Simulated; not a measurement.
# AcSi (CrB type): from the first guess to the electronic structure, part 2 of 4

Aim: bring AcSi (CrB type) to zero pressure, then compute its bands, density of states and charges. The start comes from a prototype table, not from a measured structure.

DFT PBEsol, scalar-relativistic, plane waves, PAW. Earlier steps stand in the parts before.

## 4. Next volume: 33.802 Å³/atom, shape and atoms relaxed (PBEsol, 4×4×4 mesh)

File input.yaml:

```yaml
crystal:
  lattice:
    - [2.1816593578, -7.5695918549, 0.0]
    - [2.1816593578, 7.5695918549, 0.0]
    - [0.0, 0.0, 4.0937184713]
  atoms:
    - { symbol: Ac, position: [0.8808653134, 0.1191346866, 0.25] }
    - { symbol: Ac, position: [0.1191346866, 0.8808653134, 0.75] }
    - { symbol: Si, position: [0.5439269254, 0.4560730746, 0.25] }
    - { symbol: Si, position: [0.4560730746, 0.5439269254, 0.75] }
basis:
  ecutwfc: 600
  ecutrho_ratio: 5
kpoints:
  mp_grid: { grid: [4, 4, 4] }
hamiltonian:
  xc: pbesol
scf:
  occupations: { method: gaussian, width: 0.05 }
output:
  forces: true
  stress: true
  eigenvalues: true
relax:
  f_tol: 0.01
  max_steps: 40
  cell: { stress_tol: 0.1, fix: [volume] }
```

Command:

```console
$ dft run input.yaml --threads 4 --pin off --max-ram 4096MiB --backend cpu --events-out ev --progress --plain --runs-dir out
```

Standard output:

```text
Warning: RAYON_NUM_THREADS=4 ignored (pool sized by the plan → 4); use --threads N
Engine: dft, aarch64-unknown-linux-gnu
Pseudopotentials: kind: paw
Pseudopotential: Ac, paw, valence charge 21, recommended cutoff 590 eV (normal), Ac.paw
Pseudopotential: Si, paw, valence charge 4, recommended cutoff 420 eV (normal), Si.paw
Functional definition: PBEsol
  exchange = pbesol_x
  correlation = pbesol_c
Crystal: 4 atoms, lattice volume = 135.210 Å³
Basis set: ecut = 600 eV, 4499 PW (Γ), exchange–correlation on 144×144×80 points (8 copies of the dense FFT grid, shifted against one another)
Bands: 30, of which v1, the nominal top of the filled ones, is band 25 counted from 1 (24 counted from 0)
Symmetry: 8 space group operations
Space group: Cmcm (ITA 63), of the structure as read, at distance tolerance 5.1e-5 Å
k-points: 21 of 64
Non-local potential: Ac, projectors of the file, l = 0: 3, l = 1: 3, l = 2: 3, l = 3: 3
Non-local potential: Si, projectors of the file, l = 0: 2, l = 1: 2, l = 2: 2
PAW form: soft (Blöchl's): semilocal exchange-correlation on the pseudo side does not see the compensation charge
PAW frozen core: Ac, regenerated for the run's functional, and the local potential with it (the file was generated under x = pbe(κ = 0.804, μ = 0.2195149727645171), c = pbe(β = 0.06672455060314922))
PAW frozen core: Si, regenerated for the run's functional, and the local potential with it (the file was generated under x = pbe(κ = 0.804, μ = 0.2195149727645171), c = pbe(β = 0.06672455060314922))
PAW one-centre angular grid: Ac, 590 points (default); XC on 64 Gauss nodes
PAW one-centre angular grid: Si, 110 points (default); XC on 64 Gauss nodes
Initial density: superposition of atomic densities (chi_scale 0.1, normalization cell, long waves kept (reshape's long-wave potential 0.06 eV rms))
Initial wavefunctions: pseudopotential atomic-orbital guess
Functional: x = pbesol(κ = 0.804, μ = 0.12345679012345678), c = pbesol(β = 0.046)
SCF iter   1: F=—  HF=-32962.201106 eV  |F-HF|=—  |Δ(HF+E_count)|=         —  Δρ=2.02e-2  dr2=2.93e0  ethr=3.10e-3  ⟨swp⟩=9.7  Hψ=3235  notcnv=0
preconditioner: auto → Resta (q_TF=auto, 2.311 Å⁻¹)  ε∞=3.4  [insulator: Δε(μ)=0.104 eV  Ē_g=10.574 eV  σ=0.050 eV  W_gap=0.65  n_scr=30 (ndim 8)  ℏωp=16.3 eV  f_vac=0.000  D(μ)=3.67/eV (n_scr^D=26)  ε∞_Penn≈3.4]
SCF iter   2: F=—  HF=-32961.688337 eV  |F-HF|=—  |Δ(HF+E_count)|=   5.13e-1  Δρ=1.08e-2  dr2=1.72e-1  ethr=3.10e-3  ⟨swp⟩=3.2  Hψ=1088  notcnv=0  defer=12
SCF iter   3: F=—  HF=-32961.654586 eV  |F-HF|=—  |Δ(HF+E_count)|=   3.38e-2  Δρ=5.18e-3  dr2=4.11e-2  ethr=3.45e-4  ⟨swp⟩=3.2  Hψ=1225  notcnv=0  defer=12
SCF iter   4: F=—  HF=-32961.647339 eV  |F-HF|=—  |Δ(HF+E_count)|=   7.25e-3  Δρ=6.19e-4  dr2=6.48e-4  ethr=8.22e-5  ⟨swp⟩=2.0  Hψ=847  notcnv=0  defer=12
SCF iter   5: F=—  HF=-32961.647402 eV  |F-HF|=—  |Δ(HF+E_count)|=   6.27e-5  Δρ=1.66e-4  dr2=4.84e-5  ethr=1.30e-6  ⟨swp⟩=2.3  Hψ=892  notcnv=0  defer=12
SCF iter   6: F=—  HF=-32961.647530 eV  |F-HF|=—  |Δ(HF+E_count)|=   1.28e-4  Δρ=3.03e-5  dr2=2.05e-6  ethr=9.69e-8  ⟨swp⟩=2.6  Hψ=1074  notcnv=0  defer=12
SCF iter   7: F=-32961.647530 eV  HF=-32961.647530 eV  |F-HF|=3.49e-9  |Δ(HF+E_count)|=   3.68e-7  Δρ=6.24e-6  dr2=8.65e-8  ethr=2.00e-10  ⟨swp⟩=9.8  Hψ=3677  notcnv=0
SCF 1 converged in 7 iterations: F = -32961.647530 eV  dr2 = 8.65e-8
relax step   1: F+E_penalty+E_count = -32961.64753004 eV  Δ(F+E_penalty+E_count) = +0.000e0 eV  max|allowed force component| = 1.485e-1 eV/Å  Δτ_max = 0.0000 Å  P = -2.089 GPa  Ω = 135.210 Å³  fix = [volume]  reactions: volume -2.089 GPa  (7 SCF iters, dr2 threshold 1.00e-7 eV, accepted)
[... from here on, the SCF cycles and remarks between the steps are left out ...]
relax step   2: F+E_penalty+E_count = -32961.64591412 eV  Δ(F+E_penalty+E_count) = +1.616e-3 eV  max|allowed force component| = 1.246e-1 eV/Å  Δτ_max = 0.0624 Å  P = -3.052 GPa  Ω = 135.210 Å³  energy of the carried Pulay correction = -2.522e-18 eV  fix = [volume]  (7 SCF iters, dr2 threshold 4.00e-7 eV, rejected (line search))
relax step   3: F+E_penalty+E_count = -32961.65122578 eV  Δ(F+E_penalty+E_count) = -3.696e-3 eV  max|allowed force component| = 3.062e-2 eV/Å  Δτ_max = 0.0304 Å  P = -2.633 GPa  Ω = 135.210 Å³  energy of the carried Pulay correction = -5.045e-19 eV  fix = [volume]  reactions: volume -2.633 GPa  (9 SCF iters, accepted)
relax step   4: F+E_penalty+E_count = -32961.65193264 eV  Δ(F+E_penalty+E_count) = -7.069e-4 eV  max|allowed force component| = 1.868e-2 eV/Å  Δτ_max = 0.0099 Å  P = -2.759 GPa  Ω = 135.210 Å³  energy of the carried Pulay correction = -2.018e-18 eV  fix = [volume]  reactions: volume -2.759 GPa  (6 SCF iters, dr2 threshold 6.33e-8 eV, accepted)
relax step   5: F+E_penalty+E_count = -32961.65224779 eV  Δ(F+E_penalty+E_count) = -3.152e-4 eV  max|allowed force component| = 1.029e-2 eV/Å  Δτ_max = 0.0021 Å  P = -2.736 GPa  Ω = 135.210 Å³  fix = [volume]  reactions: volume -2.736 GPa  (5 SCF iters, dr2 threshold 9.58e-8 eV, accepted)
relax step   6: F+E_penalty+E_count = -32961.65226852 eV  Δ(F+E_penalty+E_count) = -2.073e-5 eV  max|allowed force component| = 2.394e-3 eV/Å  Δτ_max = 0.0005 Å  P = -2.746 GPa  Ω = 135.210 Å³  fix = [volume]  reactions: volume -2.746 GPa  (4 SCF iters, dr2 threshold 6.62e-9 eV, accepted)
relax step   7: F+E_penalty+E_count = -32961.65227279 eV  Δ(F+E_penalty+E_count) = -4.267e-6 eV  max|allowed force component| = 2.401e-3 eV/Å  Δτ_max = 0.0000 Å  P = -2.746 GPa  Ω = 135.210 Å³  fix = [volume]  reactions: volume -2.746 GPa  stress off target by 1.13e-2 GPa on what of the cell is left free  SCF on the basis re-selected at this cell (its energy is not comparable with the rows above)  (5 SCF iters)
basis re-selected at this cell: Δ(F+E_penalty+E_count) = -4.267e-6 eV, ΔP = +0.000 GPa vs the last step (what re-selecting the basis moved, of the pressure what is left beyond the Pulay correction that the steps carried, after the strain that the cell walked since its last selection, with what the two solves' SCF thresholds leave and, on support functions, any second-order correction that the steps lacked; it is no measure of the basis error at this ecutwfc). This SCF's stress stands 1.13e-2 GPa from its target on what of the cell is left free (relax.cell.stress_tol is 1.00e-1 GPa) and its largest allowed force component is 2.40e-3 eV/Å (relax.f_tol is 1.00e-2 eV/Å): within both
SCF converged after 5 iterations
Free energy (F): -32961.652273 eV
Harris-Foulkes:  -32961.652273 eV  (|F-HF|=2.91e-11)
Internal energy: -32961.647577 eV  (E = F + TS)
E sigma→0 (E₀):  -32961.649925 eV
Entropy (-TS):   -0.004696 eV (-1.174 meV/atom)
Fermi energy:    9.956349 eV
--- Per-component energies (eV) ---
  E_band       = -1359.639454
  E_kinetic    = 870.326115
  E_local      = -7666.693407  (includes V_loc(G=0)·N_el)
  E_nonlocal   = 1319.108188
  E_hartree    = 2767.994907
  E_xc         = -1335.377885
  E_vxc        = -539.256897  (∫ρ·V_xc dr)
  E_paw        = -23955.520158  (= ΣΔE_a)
  E_vpaw       = -879.114190  (= ΣTr[D̂ρ^β])
  E_aug_tail   = 0.001310  (compensation charges beyond the density's cutoff)
  E_ewald      = -4962.025385
  E_core_change = 0.538739  (= ΣΔE_core)
  E_smearing   = -0.004696  (= −TS)
  E_closure    = -0.000000  (closes the sum)
  Σ components = -32961.652273   (vs F -32961.652273, Δ=0.00e0)
--- Forces (eV/Å), atoms counted from 1 ---
  atom   1  Ac     0.00000000     0.00072881     0.00000000
  atom   2  Ac    -0.00000000    -0.00072881    -0.00000000
  atom   3  Si    -0.00000000     0.00240149    -0.00000000
  atom   4  Si     0.00000000    -0.00240149     0.00000000
  max |Σ_I F_I| component: 2.78e-17 eV/Å
--- Stress (GPa, compression-positive) ---
       -2.739454      -0.000000       0.000000
       -0.000000      -2.757607      -0.000000
        0.000000      -0.000000      -2.741845
  P = ⅓ Tr σ = -2.7463 GPa (-27.463 kbar)
--- Band table (eV; the first three rows and the last of 21) ---
  k-point 0: bands = ["-64.5081", "-64.5081", "-64.5076", "-64.5076", "-64.5037", "-64.5037", "-64.4992", "-64.4992", "-64.4963", "-64.4963", "-25.3640", "-25.3421", "-5.5043", "-5.0324", "-4.9728", "-4.8960", "-4.8792", "-4.7641", "0.4536", "4.4877", "7.5441", "7.6541", "8.0496", "8.6243", "9.6283", "10.2877", "11.5401", "11.8062", "12.5502", "12.5529"]
[... 3 lines left out ...]
--- Relaxed structure (6 steps of the walk, 5 accepted, 1 SCFs on fresh bases) ---
  F+E_penalty+E_count = -32961.65227279 eV   max|allowed force component| = 2.401e-3 eV/Å   (the final SCF, on the basis selected at the relaxed cell)
  cell:  # Å, volume = 135.2096 Å³
    - [2.19170897523961, -7.497225725355247, -1.1605818259089973e-18]
    - [2.19170897523961, 7.497225725355247, -1.160581825908988e-18]
    - [-2.1777438540954263e-18, 2.5345835474710727e-33, 4.114280566149941]
  atoms:
    - { symbol: Ac, position: [0.8789659766029678, 0.12103402339703223, 0.25] }
    - { symbol: Ac, position: [0.12103402339703223, 0.8789659766029678, 0.7499999999999999] }
    - { symbol: Si, position: [0.5446544309598478, 0.45534556904015216, 0.25] }
    - { symbol: Si, position: [0.45534556904015216, 0.5446544309598478, 0.7499999999999999] }
```

Run time: 19 s. Hardware: 4 threads of Arm Neoverse V2, shared host; peak memory 0.87 GiB.

Relaxation path:

| step | energy from step 1 (meV/atom) | largest force component (eV/Å) | pressure (GPa) | volume (Å³/atom) |
| --- | --- | --- | --- | --- |
| 1 | 0.0 | 0.148 | -2.09 | 33.802 |
| 2 | 0.4 | 0.125 | -3.05 | 33.802 |
| 3 | -0.9 | 0.031 | -2.63 | 33.802 |
| 4 | -1.1 | 0.019 | -2.76 | 33.802 |
| 5 | -1.2 | 0.010 | -2.74 | 33.802 |
| 6 | -1.2 | 0.002 | -2.75 | 33.802 |
| 7 | -1.2 | 0.002 | -2.75 | 33.802 |

Step 1 is the start. Step 2 was tried and not accepted. Step 7 repeats the geometry before it on a plane-wave basis chosen anew for the final cell, which leaves the energy as it was. The run keeps the 8 symmetry operations that it found, so it can't reach a distortion that breaks them.

This gives: volume 33.802 Å³/atom, pressure -2.75 GPa, a metal on this mesh.

## 5. Volume 32.112 Å³/atom, shape and atoms relaxed (PBEsol, 4×4×4 mesh)

File input.yaml:

```yaml
crystal:
  lattice:
    - [2.1545541877, -7.3701295497, 0.0]
    - [2.1545541877, 7.3701295497, 0.0]
    - [0.0, 0.0, 4.0445335231]
  atoms:
    - { symbol: Ac, position: [0.8789659766, 0.1210340234, 0.25] }
    - { symbol: Ac, position: [0.1210340234, 0.8789659766, 0.75] }
    - { symbol: Si, position: [0.544654431, 0.455345569, 0.25] }
    - { symbol: Si, position: [0.455345569, 0.544654431, 0.75] }
basis:
  ecutwfc: 600
  ecutrho_ratio: 5
kpoints:
  mp_grid: { grid: [4, 4, 4] }
hamiltonian:
  xc: pbesol
scf:
  occupations: { method: gaussian, width: 0.05 }
output:
  forces: true
  stress: true
  eigenvalues: true
relax:
  f_tol: 0.04
  max_steps: 40
  cell: { stress_tol: 0.4, fix: [volume] }
```

Command:

```console
$ dft run input.yaml --threads 4 --pin off --max-ram 4096MiB --backend cpu --events-out ev --progress --plain --runs-dir out
```

Standard output:

```text
Warning: RAYON_NUM_THREADS=4 ignored (pool sized by the plan → 4); use --threads N
[... 7 set-up lines as earlier in the session ...]
Crystal: 4 atoms, lattice volume = 128.449 Å³
Basis set: ecut = 600 eV, 4305 PW (Γ), exchange–correlation on 144×144×80 points (8 copies of the dense FFT grid, shifted against one another)
Bands: 30, of which v1, the nominal top of the filled ones, is band 25 counted from 1 (24 counted from 0)
[... 1 set-up line as earlier in the session ...]
Space group: Cmcm (ITA 63), of the structure as read, at distance tolerance 5.0e-5 Å
k-points: 21 of 64
[... 7 set-up lines as earlier in the session ...]
Initial density: superposition of atomic densities (chi_scale 0.1, normalization cell, long waves kept (reshape's long-wave potential 0.05 eV rms))
[... 2 set-up lines as earlier in the session ...]
SCF iter   1: F=—  HF=-32962.273652 eV  |F-HF|=—  |Δ(HF+E_count)|=         —  Δρ=2.09e-2  dr2=2.92e0  ethr=3.10e-3  ⟨swp⟩=9.5  Hψ=3217  notcnv=0
preconditioner: auto → Kerker (q_TF=auto, 2.331 Å⁻¹)  [metal: Δε(μ)=0.017 eV  Ē_g=10.593 eV  σ=0.050 eV  W_gap=0.19  n_scr=30 (ndim 8)  ℏωp=16.7 eV  f_vac=0.000  D(μ)=4.41/eV (n_scr^D=38)]
SCF iter   2: F=—  HF=-32961.990580 eV  |F-HF|=—  |Δ(HF+E_count)|=   2.83e-1  Δρ=1.39e-2  dr2=1.51e0  ethr=3.10e-3  ⟨swp⟩=1.1  Hψ=801  notcnv=0  defer=2
SCF iter   3: F=—  HF=-32961.715920 eV  |F-HF|=—  |Δ(HF+E_count)|=   2.75e-1  Δρ=2.24e-3  dr2=1.26e-2  ethr=3.03e-3  ⟨swp⟩=3.0  Hψ=889  notcnv=0  defer=2
SCF iter   4: F=—  HF=-32961.716281 eV  |F-HF|=—  |Δ(HF+E_count)|=   3.60e-4  Δρ=7.69e-4  dr2=1.67e-3  ethr=2.53e-5  ⟨swp⟩=2.1  Hψ=1097  notcnv=0  defer=14
SCF iter   5: F=—  HF=-32961.716034 eV  |F-HF|=—  |Δ(HF+E_count)|=   2.47e-4  Δρ=2.00e-4  dr2=1.08e-4  ethr=3.33e-6  ⟨swp⟩=2.2  Hψ=755  notcnv=0  defer=14
SCF iter   6: F=—  HF=-32961.716036 eV  |F-HF|=—  |Δ(HF+E_count)|=   2.55e-6  Δρ=6.44e-5  dr2=4.92e-6  ethr=2.15e-7  ⟨swp⟩=2.0  Hψ=881  notcnv=0  defer=14
SCF iter   7: F=—  HF=-32961.716059 eV  |F-HF|=—  |Δ(HF+E_count)|=   2.29e-5  Δρ=1.72e-5  dr2=2.53e-7  ethr=9.83e-9  ⟨swp⟩=2.3  Hψ=1179  notcnv=0  defer=14
SCF iter   8: F=-32961.716059 eV  HF=-32961.716059 eV  |F-HF|=7.79e-10  |Δ(HF+E_count)|=   1.37e-8  Δρ=3.27e-6  dr2=1.63e-8  ethr=2.00e-10  ⟨swp⟩=10.8  Hψ=3504  notcnv=0
SCF 1 converged in 8 iterations: F = -32961.716059 eV  dr2 = 1.63e-8
relax step   1: F+E_penalty+E_count = -32961.71605922 eV  Δ(F+E_penalty+E_count) = +0.000e0 eV  max|allowed force component| = 3.795e-1 eV/Å  Δτ_max = 0.0000 Å  P = -0.178 GPa  Ω = 128.449 Å³  fix = [volume]  reactions: volume -0.178 GPa  (8 SCF iters, dr2 threshold 1.00e-7 eV, accepted)
[... from here on, the SCF cycles and remarks between the steps are left out ...]
relax step   2: F+E_penalty+E_count = -32961.73257038 eV  Δ(F+E_penalty+E_count) = -1.651e-2 eV  max|allowed force component| = 3.176e-1 eV/Å  Δτ_max = 0.1604 Å  P = -2.872 GPa  Ω = 128.449 Å³  energy of the carried Pulay correction = +1.014e-18 eV  fix = [volume]  reactions: volume -2.872 GPa  (7 SCF iters, dr2 threshold 4.00e-7 eV, accepted)
relax step   3: F+E_penalty+E_count = -32961.75753724 eV  Δ(F+E_penalty+E_count) = -2.497e-2 eV  max|allowed force component| = 7.649e-2 eV/Å  Δτ_max = 0.0602 Å  P = -2.180 GPa  Ω = 128.449 Å³  energy of the carried Pulay correction = +1.014e-18 eV  fix = [volume]  reactions: volume -2.180 GPa  (8 SCF iters, dr2 threshold 4.00e-7 eV, accepted)
relax step   4: F+E_penalty+E_count = -32961.77889249 eV  Δ(F+E_penalty+E_count) = -2.136e-2 eV  max|allowed force component| = 5.148e-2 eV/Å  Δτ_max = 0.0268 Å  P = -2.419 GPa  Ω = 128.449 Å³  energy of the carried Pulay correction = +4.156e-17 eV  fix = [volume]  reactions: volume -2.419 GPa  (6 SCF iters, dr2 threshold 4.00e-7 eV, accepted)
relax step   5: F+E_penalty+E_count = -32961.80744556 eV  Δ(F+E_penalty+E_count) = -2.855e-2 eV  max|allowed force component| = 4.285e-1 eV/Å  Δτ_max = 0.0602 Å  P = -2.971 GPa  Ω = 128.449 Å³  energy of the carried Pulay correction = +1.014e-18 eV  fix = [volume]  reactions: volume -2.971 GPa  (6 SCF iters, dr2 threshold 4.00e-7 eV, accepted)
relax step   6: F+E_penalty+E_count = -32961.84363579 eV  Δ(F+E_penalty+E_count) = -3.619e-2 eV  max|allowed force component| = 5.366e-1 eV/Å  Δτ_max = 0.0669 Å  P = -4.687 GPa  Ω = 128.449 Å³  fix = [volume]  reactions: volume -4.687 GPa  (6 SCF iters, dr2 threshold 4.00e-7 eV, accepted)
relax step   7: F+E_penalty+E_count = -32961.88527910 eV  Δ(F+E_penalty+E_count) = -4.164e-2 eV  max|allowed force component| = 2.015e-1 eV/Å  Δτ_max = 0.0738 Å  P = -5.790 GPa  Ω = 128.449 Å³  energy of the carried Pulay correction = -5.068e-19 eV  fix = [volume]  reactions: volume -5.790 GPa  (7 SCF iters, dr2 threshold 4.00e-7 eV, accepted)
relax step   8: F+E_penalty+E_count = -32961.89444846 eV  Δ(F+E_penalty+E_count) = -9.169e-3 eV  max|allowed force component| = 2.898e-2 eV/Å  Δτ_max = 0.0402 Å  P = -6.210 GPa  Ω = 128.449 Å³  energy of the carried Pulay correction = +2.027e-18 eV  fix = [volume]  reactions: volume -6.210 GPa  (7 SCF iters, dr2 threshold 4.00e-7 eV, accepted)
relax step   9: F+E_penalty+E_count = -32961.89473077 eV  Δ(F+E_penalty+E_count) = -2.823e-4 eV  max|allowed force component| = 2.896e-2 eV/Å  Δτ_max = 0.0000 Å  P = -6.210 GPa  Ω = 128.449 Å³  fix = [volume]  reactions: volume -6.210 GPa  stress off target by 1.34e-1 GPa on what of the cell is left free  SCF on the basis re-selected at this cell (its energy is not comparable with the rows above)  (6 SCF iters)
basis re-selected at this cell: Δ(F+E_penalty+E_count) = -2.823e-4 eV, ΔP = +0.000 GPa vs the last step (what re-selecting the basis moved, of the pressure what is left beyond the Pulay correction that the steps carried, after the strain that the cell walked since its last selection, with what the two solves' SCF thresholds leave and, on support functions, any second-order correction that the steps lacked; it is no measure of the basis error at this ecutwfc). The dense FFT grid was sized anew with the basis: this SCF ran on 60×60×40 points, the steps before it on 72×72×40, so part of this shift can come from that change (see relax.cell in the input reference). This SCF's stress stands 1.34e-1 GPa from its target on what of the cell is left free (relax.cell.stress_tol is 4.00e-1 GPa) and its largest allowed force component is 2.90e-2 eV/Å (relax.f_tol is 4.00e-2 eV/Å): within both
SCF converged after 6 iterations
Free energy (F): -32961.894731 eV
Harris-Foulkes:  -32961.894731 eV  (|F-HF|=2.26e-10)
Internal energy: -32961.890293 eV  (E = F + TS)
E sigma→0 (E₀):  -32961.892512 eV
Entropy (-TS):   -0.004437 eV (-1.109 meV/atom)
Fermi energy:    10.681736 eV
--- Per-component energies (eV) ---
  E_band       = -1324.965695
  E_kinetic    = 865.855633
  E_local      = -7317.712249  (includes V_loc(G=0)·N_el)
  E_nonlocal   = 1317.643150
  E_hartree    = 2612.602393
  E_xc         = -1333.837885
  E_vxc        = -537.279764  (∫ρ·V_xc dr)
  E_paw        = -23955.054536  (= ΣΔE_a)
  E_vpaw       = -878.678866  (= ΣTr[D̂ρ^β])
  E_aug_tail   = 0.001324  (compensation charges beyond the density's cutoff)
  E_ewald      = -5151.926862
  E_core_change = 0.538739  (= ΣΔE_core)
  E_smearing   = -0.004437  (= −TS)
  E_closure    = 0.000000  (closes the sum)
  Σ components = -32961.894731   (vs F -32961.894731, Δ=0.00e0)
--- Forces (eV/Å), atoms counted from 1 ---
  atom   1  Ac     0.00000000     0.02719903     0.00000000
  atom   2  Ac     0.00000000    -0.02719903    -0.00000000
  atom   3  Si     0.00000000    -0.02896083    -0.00000000
  atom   4  Si    -0.00000000     0.02896083     0.00000000
  max |Σ_I F_I| component: 1.39e-17 eV/Å
--- Stress (GPa, compression-positive) ---
       -6.343892      -0.000000       0.000000
       -0.000000      -6.176437      -0.000000
        0.000000      -0.000000      -6.109246
  P = ⅓ Tr σ = -6.2099 GPa (-62.099 kbar)
--- Band table (eV; the first three rows and the last of 21) ---
  k-point 0: bands = ["-63.8617", "-63.8617", "-63.8611", "-63.8610", "-63.8536", "-63.8534", "-63.8480", "-63.8480", "-63.8457", "-63.8457", "-24.6987", "-24.6462", "-4.8659", "-4.3747", "-4.3403", "-4.3304", "-4.0655", "-4.0533", "1.3877", "5.2361", "8.3849", "8.5413", "8.6685", "9.3819", "11.1589", "11.5525", "11.9500", "12.4035", "12.7893", "12.9573"]
[... 3 lines left out ...]
--- Relaxed structure (8 steps of the walk, 8 accepted, 1 SCFs on fresh bases) ---
  F+E_penalty+E_count = -32961.89473077 eV   max|allowed force component| = 2.896e-2 eV/Å   (the final SCF, on the basis selected at the relaxed cell)
  cell:  # Å, volume = 128.4491 Å³
    - [2.382463157843363, -6.273790230400673, 4.0631950648166614e-17]
    - [2.382463157843363, 6.273790230400673, -4.0631950648166626e-17]
    - [-1.1964658340298477e-32, -2.2297747332289973e-17, 4.296796596438297]
  atoms:
    - { symbol: Ac, position: [0.8664802223984029, 0.133519777601597, 0.25] }
    - { symbol: Ac, position: [0.133519777601597, 0.8664802223984029, 0.75] }
    - { symbol: Si, position: [0.5576524499572992, 0.44234755004270077, 0.25] }
    - { symbol: Si, position: [0.44234755004270077, 0.5576524499572992, 0.75] }
```

Wall time 25 s (4 threads of Arm Neoverse V2, shared host); peak memory 0.85 GiB.

The steps of the relaxation:

| step | energy from step 1 (meV/atom) | largest force component (eV/Å) | pressure (GPa) | volume (Å³/atom) |
| --- | --- | --- | --- | --- |
| 1 | 0.0 | 0.379 | -0.18 | 32.112 |
| 2 | -4.1 | 0.318 | -2.87 | 32.112 |
| 3 | -10.4 | 0.076 | -2.18 | 32.112 |
| 4 | -15.7 | 0.051 | -2.42 | 32.112 |
| 5 | -22.8 | 0.428 | -2.97 | 32.112 |
| 6 | -31.9 | 0.537 | -4.69 | 32.112 |
| 7 | -42.3 | 0.201 | -5.79 | 32.112 |
| 8 | -44.6 | 0.029 | -6.21 | 32.112 |
| 9 | -44.7 | 0.029 | -6.21 | 32.112 |

Step 1 is the start. Step 9 repeats the geometry before it on a plane-wave basis chosen anew for the final cell, which shifts the energy by -0.1 meV/atom. The run keeps the 8 symmetry operations that it found, so it can't reach a distortion that breaks them.

In short: volume 32.112 Å³/atom, pressure -6.21 GPa, no gap.

[end of part 2 of 4]
